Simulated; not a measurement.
Working through a relaxed scan of one distance of H₄S₂Sn, SMILES [SH][SnH2][SH]

With the program, Python API.

The cells in order, each with its output:

```python
import warnings

import dft as az
import numpy as np

config = {
    "basis_set": "def2-SVP",
    "xc": "b3lyp",
}
```

```python
warnings.simplefilter("ignore", az.DeckWarning)
```

```python
geometry_ang = [
    ("S", (-1.5339, -1.0268, -0.845)),
    ("Sn", (0.0343, 0.4278, 0.2434)),
    ("S", (1.6836, -0.9457, 1.2878)),
    ("H", (-2.2437, 0.1402, -1.3125)),
    ("H", (0.8018, 1.4657, -0.9558)),
    ("H", (-0.7657, 1.4232, 1.4535)),
    ("H", (2.0848, -1.5525, 0.083)),
]
h4s2sn = az.Crystal.molecule()
for symbol, xyz in geometry_ang:
    h4s2sn = h4s2sn.atom(symbol, xyz)
```

```python
setup = (
    h4s2sn.calculation()
    .basis(gaussian=config["basis_set"])
    .functional(config["xc"])
)
symbols = [site.symbol for site in h4s2sn.cartesian_sites]
pairs = [(0, 1), (0, 3), (1, 2), (1, 4), (1, 5), (2, 6)]
print("held (A)   E (eV)        ", "  ".join(f"{symbols[i]}{i}-{symbols[j]}{j}" for i, j in pairs))
for length in [1.33, 1.44, 1.56, 1.73, 1.95]:
    data = setup.relax(constraints=[az.DistanceConstraint((0, 3), at=length)], force_tolerance=0.02, max_steps=60).run(threads=1).report
    xyz = np.array(data["positions_ang"])
    print(f"{length:6.2f} {data['free_energy_ev']:14.5f}  ", "  ".join(f"{np.linalg.norm(xyz[i] - xyz[j]):.3f}" for i, j in pairs))
```

    held (A)   E (eV)         S0-Sn1  S0-H3  Sn1-S2  Sn1-H4  Sn1-H5  S2-H6
      1.33   -27564.39971   2.449  1.330  2.449  1.721  1.712  1.354
      1.44   -27564.32508   2.449  1.440  2.449  1.720  1.714  1.354
      1.56   -27564.02122   2.450  1.560  2.449  1.720  1.714  1.354
      1.73   -27563.39870   2.454  1.730  2.441  1.720  1.718  1.355
      1.95   -27562.54918   2.451  1.950  2.442  1.720  1.717  1.354

These settings explore the input space; basis and method may be short of convergence. The energies are electronic: no zero-point or thermal terms, and the basis set is short of its limit. def2 sets replace the cores of elements past krypton by effective core potentials. b3lyp holds the VWN-RPA fit, as in Gaussian; the form of ORCA and Turbomole is b3lyp5. The script silences the warnings on its input, which a real study should read. The whole script took 5.6 min on 1 thread of Arm Neoverse V2, with other jobs on the host, peak memory 0.25 GiB.
